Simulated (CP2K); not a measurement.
**C2HClFIn (SMILES C#[C][In]([F])[Cl]) at PM6**

Aim: the vertical singlet–triplet gap of C2HClFIn at PM6, from 2 runs. 

The results are computed with CP2K 2026.2.

7 further runs of the same task are left out: 3 that didn't finish, 4 set aside as unsound or not needed.

**1. The system as given**

C2HClFIn has 6 atoms, charge 0, and is taken as a singlet. SMILES: `C#[C][In]([F])[Cl]`. The shape is that of a PBE0-D4/def2-TZVP optimisation.

Bond lengths: C1–C2 1.206 Å, C2–In3 2.048 Å, In3–F4 1.933 Å, In3–Cl5 2.293 Å, C1–H6 1.067 Å. Angles: C1–C2–In3 179.4°, C2–In3–F4 120.7°, C2–In3–Cl5 127.6°, F4–In3–Cl5 111.7°, C2–C1–H6 179.8°.

**2. A single-point energy at PM6**

molecule.inp

```
&GLOBAL
    PROJECT molecule
    RUN_TYPE ENERGY
    PRINT_LEVEL MEDIUM
&END GLOBAL

&FORCE_EVAL
    METHOD QS
    &DFT
        # Quickstep
        &QS
            METHOD PM6
            EPS_DEFAULT 1.0E-10
            &SE
                &COULOMB
                    CUTOFF [angstrom] 50
                    RC_RANGE [angstrom] 0
                &END COULOMB
                &EXCHANGE
                    CUTOFF [angstrom] 50
                    RC_RANGE [angstrom] 0
                &END EXCHANGE
            &END SE
        &END QS
        # no periodic images
        &POISSON
            PERIODIC NONE
            POISSON_SOLVER ANALYTIC
        &END POISSON
        # self-consistent field
        &SCF
            SCF_GUESS ATOMIC
            EPS_SCF 1.0E-07
            MAX_SCF 80
            ADDED_MOS 4
            &DIAGONALIZATION
                ALGORITHM STANDARD
            &END DIAGONALIZATION
            &MIXING
                METHOD DIRECT_P_MIXING
                ALPHA 0.4
            &END MIXING
        &END SCF
        &PRINT
            &MOMENTS
                PERIODIC F
                REFERENCE COM
                MAX_MOMENT 1
            &END MOMENTS
            &MO ON
                ENERGIES T
                OCCUPATION_NUMBERS T
                NDIGITS 6
                &EACH
                    QS_SCF 0
                &END EACH
                ADD_LAST NUMERIC
            &END MO
            &HIRSHFELD OFF
            &END HIRSHFELD
        &END PRINT
    &END DFT
    &SUBSYS
        # vacuum box
        &CELL
            ABC 11.4 10.9 13.5
            PERIODIC NONE
        &END CELL
        &COORD
            SCALED T
            C    0.60038158   0.56594954   0.63713333
            C    0.54341667   0.54574771   0.56364444
            In   0.44739035   0.51310550   0.43820741
            F    0.34933772   0.36898624   0.42791111
            Cl   0.43832018   0.63101376   0.29774815
            H    0.65066228   0.58357339   0.70225185
        &END COORD
    &END SUBSYS
&END FORCE_EVAL
```

Command:

```bash
OMP_NUM_THREADS=1 cp2k.psmp -i molecule.inp -o molecule.out
```

Log:

```text
CP2K| version string:                                       CP2K version 2026.2
[...]
 GLOBAL| Method name                                                        CP2K
[...]
 GLOBAL| Run type                                                         ENERGY
[...]
                             - Atoms:                                          6
[...]
                             - Spherical basis functions:                     26
[...]
 Number of electrons:                                                         26
[...]
     1 P_Mix/Diag. 0.40E+00    0.0     0.94158936       -33.8972777838 -3.39E+01
[...]
    24 DIIS/Diag.  0.33E-07    0.0     0.00000004       -38.1435364965 -4.26E-14
  *** SCF run converged in    24 steps ***
  Core-core repulsion energy [eV]:                           1203.39686037461456
  Core Hamiltonian energy [eV]:                             -1707.57695405936556
  Two-electron integral energy [eV]:                        -1067.51663913410925
  Electronic energy [eV]:                                   -2241.33527362642008
  Total energy [eV]:                                        -1037.93841325180551
  Atomic reference energy [eV]:                              1036.99526274584059
  Heat of formation [kcal/mol]:                               -21.74956907870227
[...]
 SE_DIPOLE| Moment [Debye]         -1.76377578      -0.99647516      -2.17040320
 SE_DIPOLE| Derivative [a.u.]       0.00000000       0.00000000       0.00000000
 ENERGY| Total FORCE_EVAL ( QS ) energy [hartree]            -38.143536496462502
[...]
```

It took 0.22 s on 1 thread of Arm Neoverse V2, shared host.

**3. The triplet at the same level**

mol.inp

```
&GLOBAL
  PROJECT mol
  RUN_TYPE ENERGY
  PRINT_LEVEL MEDIUM
&END GLOBAL

&FORCE_EVAL
  METHOD QS
  &DFT
    MULTIPLICITY 3
    UNRESTRICTED_KOHN_SHAM T
    &QS
      METHOD PM6
      EPS_DEFAULT 1.0E-10
      &SE
        &COULOMB
          CUTOFF [angstrom] 50
          RC_RANGE [angstrom] 0
        &END COULOMB
        &EXCHANGE
          CUTOFF [angstrom] 50
          RC_RANGE [angstrom] 0
        &END EXCHANGE
      &END SE
    &END QS
    &POISSON
      PERIODIC NONE
      POISSON_SOLVER ANALYTIC
    &END POISSON
    &SCF
      SCF_GUESS ATOMIC
      EPS_SCF 1.0E-07
      MAX_SCF 40
      &OT
        MINIMIZER CG
        PRECONDITIONER FULL_SINGLE_INVERSE
      &END OT
      &OUTER_SCF
        EPS_SCF 1.0E-07
        MAX_SCF 10
      &END OUTER_SCF
    &END SCF
    &PRINT
      &MOMENTS
        PERIODIC F
        REFERENCE COM
        MAX_MOMENT 1
      &END MOMENTS
      &MO_CUBES
        NLUMO 3
        NHOMO -1
        WRITE_CUBE F
      &END MO_CUBES
      &HIRSHFELD OFF
      &END HIRSHFELD
    &END PRINT
  &END DFT
  &SUBSYS
    &CELL
      ABC 11.4 10.9 13.5
      PERIODIC NONE
    &END CELL
    &COORD
      SCALED T
      C    0.60038158   0.56594954   0.63713333
      C    0.54341667   0.54574771   0.56364444
      In   0.44739035   0.51310550   0.43820741
      F    0.34933772   0.36898624   0.42791111
      Cl   0.43832018   0.63101376   0.29774815
      H    0.65066228   0.58357339   0.70225185
    &END COORD
  &END SUBSYS
&END FORCE_EVAL
```

Command:

```bash
OMP_NUM_THREADS=1 cp2k.psmp -i mol.inp > mol.out 2>&1
```

Log:

```text
CP2K| version string:                                       CP2K version 2026.2
[...]
 GLOBAL| Method name                                                        CP2K
[...]
 GLOBAL| Run type                                                         ENERGY
[...]
                             - Atoms:                                          6
[...]
                             - Spherical basis functions:                     26
[...]
 Number of electrons:                                                         14
[...]
     1 OT CG       0.80E-01    0.0     0.16516109       -34.0477041426 -3.40E+01
[...]
    34 OT CG       0.56E+00    0.0     0.00000010       -38.0076173627 -2.89E-12
  *** SCF run converged in    34 steps ***
  Core-core repulsion energy [eV]:                           1203.39686037461456
  Core Hamiltonian energy [eV]:                             -1703.16068024507263
  Two-electron integral energy [eV]:                        -1068.95209131549655
  Electronic energy [eV]:                                   -2237.63672590282067
  Total energy [eV]:                                        -1034.23986552820634
  Atomic reference energy [eV]:                              1036.99526274584059
  Heat of formation [kcal/mol]:                                63.54097436747175
[...]
 SE_DIPOLE| Moment [Debye]         -1.76298812      -0.99534692      -2.17054887
 SE_DIPOLE| Derivative [a.u.]       0.00000000       0.00000000       0.00000000
 *** WARNING in qs_scf_post_se.F:140 :: Printing of MO cube files not ***
 *** implemented for Semi-Empirical method.                           ***
 ENERGY| Total FORCE_EVAL ( QS ) energy [hartree]            -38.007617362650862
[...]
```

It took 2.2 s on 1 thread of Arm Neoverse V2, shared host.

**4. Outcome**

Level: PM6.

| quantity | value |
| --- | --- |
| singlet: total energy | -38.14354 Eh |
| singlet: dipole moment | 2.97 D |
| singlet: HOMO energy | -11.65 eV |
| singlet: LUMO energy | -1.19 eV |
| singlet: HOMO–LUMO gap | 10.47 eV |
| singlet: heat of formation | -21.7 kcal/mol |
| triplet: total energy | -38.00762 Eh |
| triplet: dipole moment | 2.97 D |
| triplet: heat of formation | 63.5 kcal/mol |
| vertical energy of the triplet above the singlet | 3.699 eV |

**Reading.** At this shape the triplet lies 3.70 eV (85 kcal/mol) above the singlet.
